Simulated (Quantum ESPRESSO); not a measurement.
Input of a Quantum ESPRESSO 7.5 run:

Contents of pw.in:

```
&CONTROL
  calculation = 'scf'
  prefix = 'pwscf'
  outdir = './tmp'
  pseudo_dir = './pseudo'
  tprnfor = .true.
  tstress = .true.
  disk_io = 'nowf'
/
&SYSTEM
  ibrav = 0
  nat = 2
  ntyp = 2
  ecutwfc = 60
  ecutrho = 440
  nbnd = 19
  input_dft = 'pz'
  occupations = 'smearing'
  smearing = 'fd'
  degauss = 0.00367493
/
&ELECTRONS
  conv_thr = 4d-10
  electron_maxstep = 120
  mixing_beta = 0.3
/
ATOMIC_SPECIES
Mo    95.9500 Mo_ONCV_PBE-1.0.oncvpsp.upf
Se    78.9710 Se_pbe_v1.uspp.F.UPF
CELL_PARAMETERS angstrom
   3.5002295900    0.0000000000    0.0000000000
   0.0000000000    3.5002295900    0.0000000000
   0.0000000000    0.0000000000    3.5002295900
ATOMIC_POSITIONS angstrom
Mo     0.0000000000    0.0000000000    0.0000000000
Se     1.7501147950    1.7501147950    1.7501147950
K_POINTS automatic
8 8 8 0 0 0
HUBBARD {ortho-atomic}
U Mo-4d 2.0
```

Potentials or basis: SSSP 1.3 efficiency PBE.

Launch:

```sh
$ OMP_NUM_THREADS=1 pw.x -in pw.in > pw.out
```

Predict the pressure.

-32.0 GPa.

Estimate the band gap on the k mesh.

none (metal or under the smearing width).

Eigenvalues of the final occupation matrices:
```tsv
site	spin	trace	eigenvalues
Mo 1 4d	each	2.53	0.43 0.43 0.43 0.61 0.61
```

Caveat: the potentials were made for another functional, which shifts forces and pressure; the pressure on the cell as given is tens of GPa; U without spin polarisation on a metal has little footing.

Timing: the LDA+U single point behind this (2 atoms in its input) took 28 s of wall time on one thread of Arm Neoverse V2. The host was shared, so the time is rough.
